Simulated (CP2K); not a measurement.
# CH3FSSi (SMILES F[SiH]1CS1) at GFN2-xTB

What is the vertical electron affinity of CH3FSSi at GFN2-xTB? 

The calculation is run with CP2K 2026.2.

2 further runs of the same task are left out: 2 set aside as unsound or not needed.

## 1. The system as given

CH3FSSi: 7 atoms, total charge 0, spin state singlet. SMILES: `F[SiH]1CS1`. The shape is that of a GFN2-xTB optimisation.

Bond lengths: F1–Si2 1.606 Å, Si2–C3 1.860 Å, Si2–S4 2.114 Å, C3–S4 1.880 Å, Si2–H5 1.432 Å, C3–H6 1.081 Å, C3–H7 1.079 Å. Some angles: F1–Si2–C3 116.4°, F1–Si2–S4 117.8°, C3–Si2–S4 56.0°, Si2–C3–S4 68.8°, Si2–S4–C3 55.1°, F1–Si2–H5 108.2°, C3–Si2–H5 127.1°, S4–Si2–H5 123.1°, Si2–C3–H6 120.8°, Si2–C3–H7 121.4°.

## 2. Energy and forces at GFN2-xTB

Input file run.inp:

```
&FORCE_EVAL
   METHOD QUICKSTEP
   &DFT
      CHARGE 0
      MULTIPLICITY 1
      &QS
         METHOD XTB
         EPS_DEFAULT 1.0E-10
         &XTB
            GFN_TYPE TBLITE
            &TBLITE
               METHOD GFN2
            &END TBLITE
            CHECK_ATOMIC_CHARGES F
         &END XTB
      &END QS
      &POISSON
         PERIODIC NONE
         POISSON_SOLVER ANALYTIC
      &END POISSON
      &SCF
         SCF_GUESS ATOMIC
         EPS_SCF 1.0E-07
         MAX_SCF 150
         ADDED_MOS 8
         &DIAGONALIZATION
            ALGORITHM STANDARD
         &END DIAGONALIZATION
         &MIXING
            METHOD DIRECT_P_MIXING
            ALPHA 0.4
         &END MIXING
         &SMEAR ON
            METHOD FERMI_DIRAC
            ELECTRONIC_TEMPERATURE [K] 300
         &END SMEAR
      &END SCF
      &PRINT
         &MOMENTS
            PERIODIC F
            REFERENCE COM
            MAX_MOMENT 1
         &END MOMENTS
         &MO ON
            ENERGIES T
            OCCUPATION_NUMBERS T
            NDIGITS 6
            &EACH
               QS_SCF 0
            &END EACH
            ADD_LAST NUMERIC
         &END MO
         &HIRSHFELD OFF
         &END HIRSHFELD
      &END PRINT
   &END DFT
   &SUBSYS
      &CELL
         ABC [angstrom] 18.4 19.4 18.4
         PERIODIC NONE
      &END CELL
      &COORD
         F      0.452710    -1.740460    -1.181830
         Si    -0.182350    -0.885180     0.019460
         C      0.022810     0.961260    -0.079190
         S      1.135390     0.224080     1.245570
         H     -1.309550    -1.603930     0.533620
         H      0.591960     1.412740    -0.879950
         H     -0.710960     1.631490     0.342320
      &END COORD
      &TOPOLOGY
         &CENTER_COORDINATES
         &END CENTER_COORDINATES
      &END TOPOLOGY
   &END SUBSYS
   &PRINT
      &FORCES ON
      &END FORCES
   &END PRINT
&END FORCE_EVAL

&GLOBAL
   PROJECT run
   RUN_TYPE ENERGY_FORCE
   PRINT_LEVEL MEDIUM
&END GLOBAL
```

The run is started by

```sh
OMP_NUM_THREADS=1 cp2k.psmp -i run.inp -o run.out
```

Output:

```text
CP2K| version string:                                       CP2K version 2026.2
[...]
 GLOBAL| Method name                                                        CP2K
[...]
 GLOBAL| Run type                                                   ENERGY_FORCE
[...]
                             - Atoms:                                          7
[...]
                             - Spherical basis functions:                     29
[...]
 Number of electrons:                                                         24
[...]
  *** SCF run converged in    22 steps ***
[...]
  Fermi energy:                                                -0.26741836119262
[...]
 TB_DIPOLE| Moment [Debye]         -2.36936755      -0.18559021      -0.43384790
 TB_DIPOLE| Derivative [a.u.]       0.00000000       0.00000000       0.00000000
[...]
 ENERGY| Total FORCE_EVAL ( QS ) energy [hartree]            -13.414039868174477
 FORCES| Atomic forces [hartree/bohr]
 FORCES|   Atom     x               y               z               |f|
 FORCES|      1 -2.90820087E-05  5.08535745E-06 -2.06065792E-05   3.60035442E-05
 FORCES|      2  6.13528184E-05 -3.95936005E-04 -1.23285056E-04   4.19200064E-04
 FORCES|      3  3.64293449E-04  3.10588119E-04  1.86848083E-04   5.13893863E-04
 FORCES|      4 -7.32110508E-05  8.65352123E-05 -6.40734212E-05   1.30206007E-04
 FORCES|      5 -1.17094352E-04 -6.12521206E-05  8.29387151E-05   1.56018396E-04
 FORCES|      6 -7.80840741E-05 -1.72662876E-05 -1.63645372E-06   7.99870321E-05
 FORCES|      7 -1.28174782E-04  7.22457250E-05 -6.01852886E-05   1.58966942E-04
 FORCES| Sum     8.15862135E-17  5.72458747E-17 -1.18815006E-16
 FORCES| Total atomic force                                       1.55081933E-16
[...]
```

Wall time 1.2 s (1 thread of AMD EPYC 7R43 (Zen 3), shared host); peak memory 0.18 GiB.

## 3. The doublet anion

Input file calc.inp:

```
&global
   project_name calc
   run_type ENERGY_FORCE
   print_level MEDIUM
&end
&force_eval
   method QUICKSTEP
   &dft
      charge -1
      multiplicity 2
      uks T
      # Quickstep
      &qs
         method XTB
         eps_default 1.0E-10
         &xtb
            gfn_type TBLITE
            &tblite
               method GFN2
            &end
            check_atomic_charges F
         &end
      &end
      &poisson
         periodic NONE
         poisson_solver ANALYTIC
      &end
      # SCF settings
      &scf
         scf_guess ATOMIC
         eps_scf 1.0E-07
         max_scf 150
         added_mos 2
         &diagonalization
            algorithm STANDARD
         &end
         &mixing
            method DIRECT_P_MIXING
            alpha 0.4
         &end
      &end
      &print
         &moments
            periodic F
            reference COM
            max_moment 1
         &end
         &mo ON
            energies T
            occupation_numbers T
            ndigits 6
            &each
               qs_scf 0
            &end
            add_last NUMERIC
         &end
         &hirshfeld OFF
         &end
      &end
   &end
   # structure
   &subsys
      &cell
         abc [angstrom] 18.4 19.4 18.4
         periodic NONE
      &end
      &coord
         F      0.452710    -1.740460    -1.181830
         Si    -0.182350    -0.885180     0.019460
         C      0.022810     0.961260    -0.079190
         S      1.135390     0.224080     1.245570
         H     -1.309550    -1.603930     0.533620
         H      0.591960     1.412740    -0.879950
         H     -0.710960     1.631490     0.342320
      &end
      &topology
         &center_coordinates
         &end
      &end
   &end
   &print
      &forces ON
      &end
   &end
&end
```

The run is started by

```sh
OMP_NUM_THREADS=1 cp2k.psmp -i calc.inp -o calc.out
```

Output:

```text
CP2K| version string:                                       CP2K version 2026.2
[...]
 GLOBAL| Method name                                                        CP2K
[...]
 GLOBAL| Run type                                                   ENERGY_FORCE
[...]
                             - Atoms:                                          7
[...]
                             - Spherical basis functions:                     29
[...]
 Number of electrons:                                                         13
[...]
  *** SCF run converged in    27 steps ***
[...]
  Fermi energy:                                                -0.01070985143649
[...]
 TB_DIPOLE| Moment [Debye]         -1.88966102      -1.45450501      -1.43913711
 TB_DIPOLE| Derivative [a.u.]       0.00000000       0.00000000       0.00000000
[...]
 ENERGY| Total FORCE_EVAL ( QS ) energy [hartree]            -13.539535419338332
 FORCES| Atomic forces [hartree/bohr]
 FORCES|   Atom     x               y               z               |f|
 FORCES|      1  8.39388111E-03 -1.02377385E-02 -3.04094811E-02   3.31663243E-02
 FORCES|      2 -3.00098690E-02 -2.96696885E-02  1.42014818E-02   4.45260007E-02
 FORCES|      3 -2.44352902E-03  3.33104993E-03 -8.08267217E-03   9.07724172E-03
 FORCES|      4  3.07256577E-02  2.96196306E-02  2.75394648E-02   5.07918368E-02
 FORCES|      5 -7.28191600E-03  4.73806013E-03 -5.05904689E-03   1.00533313E-02
 FORCES|      6  2.98438576E-03  1.39940257E-03  4.39176043E-04   3.32532126E-03
 FORCES|      7 -2.36861055E-03  8.19283758E-04  1.37107756E-03   2.85681562E-03
 FORCES| Sum    -2.60208521E-17 -5.42101086E-17 -8.73866951E-17
 FORCES| Total atomic force                                       1.06076647E-16
[...]
```

Wall time 1.2 s (1 thread of AMD EPYC 7R43 (Zen 3), shared host); peak memory 0.18 GiB.

## 4. What came out

At GFN2-xTB:

| quantity | value |
| --- | --- |
| singlet CH3FSSi: total energy | -13.41404 Eh |
| singlet CH3FSSi: dipole moment (from atomic charges alone) | 2.42 D |
| singlet CH3FSSi: HOMO energy | -10.23 eV |
| singlet CH3FSSi: LUMO energy | -6.38 eV |
| singlet CH3FSSi: HOMO–LUMO gap | 3.85 eV |
| singlet CH3FSSi: largest force on an atom | 0.026 eV/Å |
| doublet anion: total energy | -13.53954 Eh |
| doublet anion: HOMO energy (highest over α and β) | -0.47 eV |
| doublet anion: LUMO energy (lowest over α and β) | -0.11 eV |
| doublet anion: largest force on an atom | 2.612 eV/Å |
| vertical electron affinity (to the doublet anion) | 3.415 eV |

At fixed nuclei the extra electron is bound by 3.41 eV (329 kJ/mol). A minimal valence basis can't be trusted even for the sign of an electron affinity. No empirical shift is applied, and without it xTB methods put this difference several eV too high. The dipole (singlet CH3FSSi) comes from point charges on the atoms alone, without atomic dipoles, so it is partial.
